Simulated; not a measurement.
# PaSb (rocksalt): the equilibrium volume, part 2 of 4

At what volume is PaSb (rocksalt) free of pressure? The start comes from a prototype table, not from a measured structure.

DFT PBE+U (U_eff = 3 eV on Pa 5f), scalar-relativistic, plane waves, PAW. The steps go on from the part before.

## (3) The same volume on a finer mesh

input.yaml

```yaml
crystal:
  lattice:
    - [0.0, 3.2478376148, 3.2478376148]
    - [3.2478376148, 0.0, 3.2478376148]
    - [3.2478376148, 3.2478376148, 0.0]
  atoms:
    - { symbol: Pa, position: [0.5, 0.5, 0.5], spin: 2.0 }
    - { symbol: Sb, position: [0.0, 0.0, 0.0] }
basis:
  ecutwfc: 420
  ecutrho_ratio: 4
kpoints:
  mp_grid: { grid: [8, 8, 8] }
hamiltonian:
  xc: pbe
  hubbard: { sites: [{ species: Pa, l: f, u_eff: 3.0 }] }
scf:
  occupations: { method: gaussian, width: 0.05 }
  lower_state_search: "off"
output:
  forces: true
  stress: true
  eigenvalues: true
  populations: true
  hubbard: { sites: [{ species: Pa, l: f }] }
magnetization:
  spin_polarized: true
checkpoint:
  read: start.run
  write: ck
  compress: false
  write_wavefunctions: false
  write_every: 100000
```

start.run holds the state that an earlier run reached from these same starting moments.

The program printed:

```text
checkpoint.read: the saved state is not known to keep all of this run's symmetry; the run is made under 8 of its 48 symmetry operations, on 95 k-points of its mesh in the place of 29
Warning: RAYON_NUM_THREADS=2 ignored (pool sized by the plan → 2); use --threads N
Pa: projections on atomic orbitals take those of the free atom [Xe 4f14 5d10] 5f2 6s2 6p6 6d1 7s2, of charge +0.00 (hamiltonian.pseudopotentials.projection_atoms); the dataset's partial waves leave at most 6.5e-5 of an orbital's norm unspanned inside its sphere
Sb: projections on atomic orbitals take those of the free atom [Kr] 4d10 5s2 5p3, of charge +0.00 (hamiltonian.pseudopotentials.projection_atoms); the dataset's partial waves leave at most 3.6e-6 of an orbital's norm unspanned inside its sphere
band count auto-derived: 24 (N_el = 28.0; filled up to band 14; 19 by the electrons, moments and atoms)
Engine: dft, x86_64-unknown-linux-gnu
Pseudopotentials: kind: paw
Pseudopotential: Pa, paw, valence charge 13, recommended cutoff 420 eV (normal), Pa.paw
Pseudopotential: Sb, paw, valence charge 15, recommended cutoff 420 eV (normal), Sb.paw
Functional definition: PBE
  parameter kappa = 0.804
  parameter beta = 0.06672455060314922
  exchange = pbe_x(kappa = kappa, mu = beta*pi^2/3)
  correlation = pbe_c(beta = beta)
Crystal: 2 atoms, lattice volume = 68.519 Å³
Basis set: ecut = 420 eV, 1363 PW (Γ), exchange–correlation on 64×64×64 points (8 copies of the dense FFT grid, shifted against one another)
Bands: 24, of which v1, the nominal top of the filled ones, is band 14 counted from 1 (13 counted from 0)
Symmetry: 8 space group operations
k-points: 95 of 512
Non-local potential: Pa, projectors of the file, l = 0: 3, l = 1: 2, l = 2: 2, l = 3: 3
Non-local potential: Sb, projectors of the file, l = 0: 2, l = 1: 2, l = 2: 2, l = 3: 2
PAW form: soft (Blöchl's): semilocal exchange-correlation on the pseudo side does not see the compensation charge
PAW one-centre angular grid: Pa, 590 points (default); XC on 64 Gauss nodes
PAW one-centre angular grid: Sb, 590 points (default); XC on 64 Gauss nodes
Initial density: read from a saved state, or passed on in memory by an earlier SCF of this step, an earlier step, the calling program or the single point that the run made first
Stability of the state it starts from, as read at its close in the collinear treatment: read near zero (lowest Ritz value 0.092 of the free energy's curvature over one without interaction, by its minimisation under the symmetry group of the SCF that read it); nothing settles its magnetic order
Starting moments: Σ|m| = 2 μB on 1 of 2 sites; this step starts from the density that it was given
Initial wavefunctions: pseudopotential atomic-orbital guess
Functional: x = pbe(κ = 0.804, μ = 0.2195149727645171), c = pbe(β = 0.06672455060314922)
iter 1 solved again at ethr=1.21e-5 eV; its pass at ethr=3.10e-3 eV (dr2=3.38e-3 eV) is discarded
SCF iter   1: F=—  HF=-20131.789027 eV  |F-HF|=—  |Δ(HF+E_count)|=         —  Δρ=1.70e-3 (↑1.70e-3 ↓4.43e-4)  dr2=3.31e-3  dr2_m=5.25e-4  M=1.759 μB ∫|m|=1.888 μB  β_m=0.30  ethr=1.21e-5  ⟨swp⟩=2.4  Hψ=29582  notcnv=0
preconditioner: auto → Kerker (q_TF=auto, 2.350 Å⁻¹)  [metal: Δε(μ)=0.012 eV  Ē_g=6.032 eV  σ=0.050 eV  W_gap=0.13  n_scr=14 (ndim 8)  ℏωp=14.2 eV  f_vac=0.000  D(μ)=1.44/eV (n_scr^D=14)]
spin=Collinear: Kerker preconditioning applied to the charge; magnetization (m = ρ↑ − ρ↓) channel mixes plain (no charge-response kernel on spin).
SCF iter   2: F=—  HF=-20131.789317 eV  |F-HF|=—  |Δ(HF+E_count)|=   2.90e-4  Δρ=1.41e-3 (↑1.41e-3 ↓3.21e-4)  dr2=2.30e-3  dr2_m=3.36e-4  M=1.761 μB ∫|m|=1.891 μB  β_m=0.42  ethr=1.18e-5  ⟨swp⟩=1.1  Hψ=4575  notcnv=0
SCF iter   3: F=—  HF=-20131.790396 eV  |F-HF|=—  |Δ(HF+E_count)|=   1.08e-3  Δρ=7.28e-4 (↑7.28e-4 ↓1.18e-4)  dr2=5.19e-4  dr2_m=7.94e-5  M=1.770 μB ∫|m|=1.903 μB  β_m=0.47  ethr=8.22e-6  ⟨swp⟩=2.2  Hψ=8191  notcnv=0
SCF iter   4: F=—  HF=-20131.791505 eV  |F-HF|=—  |Δ(HF+E_count)|=   1.11e-3  Δρ=3.78e-4 (↑3.78e-4 ↓1.24e-4)  dr2=1.08e-4  dr2_m=2.24e-5  M=1.782 μB ∫|m|=1.918 μB  β_m=0.32  ethr=1.86e-6  ⟨swp⟩=2.1  Hψ=9088  notcnv=0
SCF iter   5: F=—  HF=-20131.792299 eV  |F-HF|=—  |Δ(HF+E_count)|=   7.94e-4  Δρ=2.61e-4 (↑2.61e-4 ↓7.51e-5)  dr2=3.20e-5  dr2_m=1.23e-5  M=1.790 μB ∫|m|=1.930 μB  β_m=0.90  ethr=3.84e-7  ⟨swp⟩=2.0  Hψ=8822  notcnv=0  defer=3
SCF iter   6: F=—  HF=-20131.793018 eV  |F-HF|=—  |Δ(HF+E_count)|=   7.19e-4  Δρ=3.89e-4 (↑3.89e-4 ↓6.40e-5)  dr2=1.89e-4  dr2_m=2.19e-5  M=1.801 μB ∫|m|=1.944 μB  β_m=0.95  ethr=1.14e-7  ⟨swp⟩=3.1  Hψ=10776  notcnv=0  defer=3
SCF iter   7: F=—  HF=-20131.792975 eV  |F-HF|=—  |Δ(HF+E_count)|=   4.23e-5  Δρ=5.75e-4 (↑5.75e-4 ↓6.84e-5)  dr2=3.02e-4  dr2_m=5.55e-5  M=1.802 μB ∫|m|=1.944 μB  β_m=0.77  ethr=1.14e-7  ⟨swp⟩=3.0  Hψ=9767  notcnv=0  defer=22
SCF iter   8: F=—  HF=-20131.793040 eV  |F-HF|=—  |Δ(HF+E_count)|=   6.49e-5  Δρ=5.28e-5 (↑5.28e-5 ↓2.15e-5)  dr2=2.89e-6  dr2_m=4.01e-7  M=1.804 μB ∫|m|=1.946 μB  β_m=0.89  ethr=1.14e-7  ⟨swp⟩=2.0  Hψ=7777  notcnv=0  defer=37
SCF iter   9: F=—  HF=-20131.793061 eV  |F-HF|=—  |Δ(HF+E_count)|=   2.10e-5  Δρ=6.08e-5 (↑6.08e-5 ↓1.03e-5)  dr2=2.48e-6  dr2_m=6.56e-7  M=1.805 μB ∫|m|=1.947 μB  β_m=0.94  ethr=1.03e-8  ⟨swp⟩=2.0  Hψ=7224  notcnv=0  defer=48
SCF iter  10: F=—  HF=-20131.793070 eV  |F-HF|=—  |Δ(HF+E_count)|=   8.38e-6  Δρ=3.77e-5 (↑3.77e-5 ↓5.44e-6)  dr2=9.61e-7  dr2_m=2.32e-7  M=1.805 μB ∫|m|=1.947 μB  β_m=0.97  ethr=8.85e-9  ⟨swp⟩=2.0  Hψ=7155  notcnv=0  defer=55
SCF iter  11: F=—  HF=-20131.793077 eV  |F-HF|=—  |Δ(HF+E_count)|=   7.73e-6  Δρ=2.46e-5 (↑2.46e-5 ↓6.07e-6)  dr2=3.89e-7  dr2_m=9.60e-8  M=1.805 μB ∫|m|=1.947 μB  β_m=0.89  ethr=3.43e-9  ⟨swp⟩=2.0  Hψ=7119  notcnv=0  defer=56
SCF iter  12: F=—  HF=-20131.793087 eV  |F-HF|=—  |Δ(HF+E_count)|=   9.10e-6  Δρ=3.86e-5 (↑3.86e-5 ↓7.46e-6)  dr2=1.36e-6  dr2_m=2.53e-7  M=1.805 μB ∫|m|=1.947 μB  β_m=0.99  ethr=1.39e-9  ⟨swp⟩=3.1  Hψ=8596  notcnv=0  defer=56
SCF iter  13: F=—  HF=-20131.793087 eV  |F-HF|=—  |Δ(HF+E_count)|=   8.27e-7  Δρ=2.14e-5 (↑2.14e-5 ↓3.22e-6)  dr2=4.31e-7  dr2_m=7.29e-8  M=1.805 μB ∫|m|=1.947 μB  β_m=1.00  ethr=1.39e-9  ⟨swp⟩=2.0  Hψ=7152  notcnv=0  defer=58
iter 14 did not close the SCF: its close was put off for a magnetic moment that had not settled (scf_convergence_deferred on its scf_iter line)
SCF iter  14: F=-20131.793088 eV  HF=-20131.793088 eV  |F-HF|=3.47e-8  |Δ(HF+E_count)|=   1.81e-7  Δρ=9.06e-6 (↑9.06e-6 ↓1.43e-6)  dr2=8.23e-8  dr2_m=1.32e-8  M=1.805 μB ∫|m|=1.947 μB  β_m=1.00  ethr=3.57e-10  ⟨swp⟩=4.5  Hψ=17089  notcnv=0
SCF iter  15: F=-20131.793088 eV  HF=-20131.793088 eV  |F-HF|=3.79e-9  |Δ(HF+E_count)|=   4.17e-8  Δρ=3.43e-6 (↑3.43e-6 ↓8.49e-7)  dr2=1.19e-8  dr2_m=1.92e-9  M=1.805 μB ∫|m|=1.947 μB  ethr=2.94e-10  ⟨swp⟩=2.0  Hψ=14538  notcnv=0
the search or the solves at the SCF's close seem to have found levels that the self-consistency loop had missed (the run counts 1). By its estimate they hold under 1e-12 electrons; where the run keeps them, the occupations were computed again with them
SCF 1 converged in 15 iterations: F = -20131.793088 eV  dr2 = 1.19e-8
SCF converged after 15 iterations
Magnetization: 1.8053 μB (14.9026 up, 13.0974 down)
Absolute magnetization: 1.9455 μB (∫|ρ↑−ρ↓|, with the PAW one-centre terms)
Spin contamination: 0.0495 ħ² per cell (⟨S²⟩ above its minimum at these occupations)
Per-site moments (μB) at R_I (Å): [(1.620368464622706, 1.339733016105), (-0.05510146015387492, 1.339733016105)]
Free energy (F): -20131.793088 eV
Harris-Foulkes:  -20131.793088 eV  (|F-HF|=3.79e-9)
Internal energy: -20131.791935 eV  (E = F + TS)
E sigma→0 (E₀):  -20131.792511 eV
Entropy (-TS):   -0.001153 eV (-0.576 meV/atom)
Fermi energy:    11.363136 eV
--- Per-component energies (eV) ---
  E_band       = -190.033185
  E_kinetic    = 449.988282
  E_local      = -2198.590895  (includes V_loc(G=0)·N_el)
  E_nonlocal   = 570.690732
  E_hartree    = 933.908425
  E_xc         = -366.793141
  E_vxc        = -265.971763  (∫ρ·V_xc dr)
  E_hubbard    = 0.579663  (on-site DFT+U / exact-exchange correction)
  E_vhub       = -1.673406  (the Hubbard potential's part of the band-sum identity)
  E_paw        = -17048.250743  (= ΣΔE_a)
  E_vpaw       = -612.293832  (= ΣTr[D̂ρ^β])
  E_aug_tail   = 0.000002  (compensation charges beyond the density's cutoff)
  E_ewald      = -2473.324260
  E_smearing   = -0.001153  (= −TS)
  E_closure    = -0.000000  (closes the sum)
  Σ components = -20131.793088   (vs F -20131.793088, Δ=0.00e0)
--- Forces (eV/Å), atoms counted from 1 ---
  atom   1  Pa     0.00000000     0.00000000     0.00000000
  atom   2  Sb    -0.00000000     0.00000000    -0.00000000
  max |Σ_I F_I| component: 2.45e-29 eV/Å
--- Stress (GPa, compression-positive) ---
       -2.796956      -0.000000      -0.000223
       -0.000000      -1.373724       0.000000
       -0.000223       0.000000      -2.796956
  P = ⅓ Tr σ = -2.3225 GPa (-23.225 kbar)
--- Band table (eV; the first three rows and the last of 190) ---
  k-point 0 ↑: bands = ["-30.5744", "-16.9388", "-16.9338", "-16.9085", "-16.9041", "-16.9040", "-7.2283", "-7.2282", "-7.1734", "1.4791", "9.7514", "9.7517", "11.0174", "11.7121", "11.7121", "11.7728", "12.4492", "12.4994", "13.1586", "13.1588", "13.4388", "13.7104", "14.3802", "14.3802"]
  k-point 1 ↑: bands = ["-30.5735", "-16.9393", "-16.9343", "-16.9083", "-16.9039", "-16.9038", "-7.2633", "-7.2287", "-7.1829", "1.6631", "9.3892", "9.6160", "10.2654", "11.4605", "11.6123", "11.9816", "12.1701", "12.5068", "13.5110", "13.6214", "13.8699", "14.2316", "14.4619", "14.6380"]
  k-point 2 ↑: bands = ["-30.5713", "-16.9405", "-16.9353", "-16.9078", "-16.9035", "-16.9032", "-7.3605", "-7.2297", "-7.1896", "2.1478", "8.3670", "9.2855", "9.5055", "11.0832", "11.2548", "12.5105", "12.5967", "12.6362", "13.8548", "14.1278", "14.1738", "14.3455", "14.4403", "15.9204"]
  k-point 94 ↓: bands = ["-29.6809", "-16.9489", "-16.9433", "-16.9253", "-16.9139", "-16.9139", "-6.6182", "-6.6182", "-6.5719", "2.2435", "9.2648", "10.3333", "10.4652", "10.4652", "13.9490", "14.0760", "14.4893", "14.5402", "14.7675", "14.9458", "14.9459", "15.3098", "15.3098", "15.3929"]
Occupation matrices written to <dir>
--- Löwdin populations: 2 sites ---
  site symbol       q [e]    m [muB]
     0     Pa     12.9359     1.9328
     1     Sb     15.0209    -0.1392
  spilling = 0.001543 (of n_electrons = 28.000000)
--- Occupation matrices: 1 shell (run DFT+U table (all-electron-ortho-atomic); ε = 7.17e-3) ---
  Pa0 f_5F: site group Oh (m-3m)
  Pa0 f_5F up     Tr n = 1.7959  λ = 0.007 0.011 0.011 0.012 0.022 0.866 0.866  [4× xyz 0.25 (T2u 0.70) T2u(0.70) | y(3x2-y2) 0.62 (T1u 1.00) T1u(1.00) | 2× z3 0.45 (T1u 0.91) T1u(0.91)]
  Pa0 f_5F dn     Tr n = 0.0924  λ = 0.002 0.010 0.010 0.010 0.020 0.020 0.022  [xyz 1.00 (A2u 1.00) A2u(1.00) | 3× z(x2-y2) 0.33 (T2u 0.99) T2u(0.99) | 3× z3 0.33 (T1u 0.99) T1u(0.99)]
  Tr n, λ and their labels are of the run-group-symmetrised matrices; stabiliser: 16 of 96 elements of G0×{1,Θ} (closed), max defect 2.2e-4 at τ = 1.5e-3
```

It took 27 s on 2 threads of an x86-64 CPU, shared host; peak memory 0.69 GiB.

In short: volume 34.260 Å³/atom, pressure -2.32 GPa, a metal on this mesh, moments in the atoms' spheres Pa 1.62; Sb -0.06 μB.

[end of part 2 of 4]
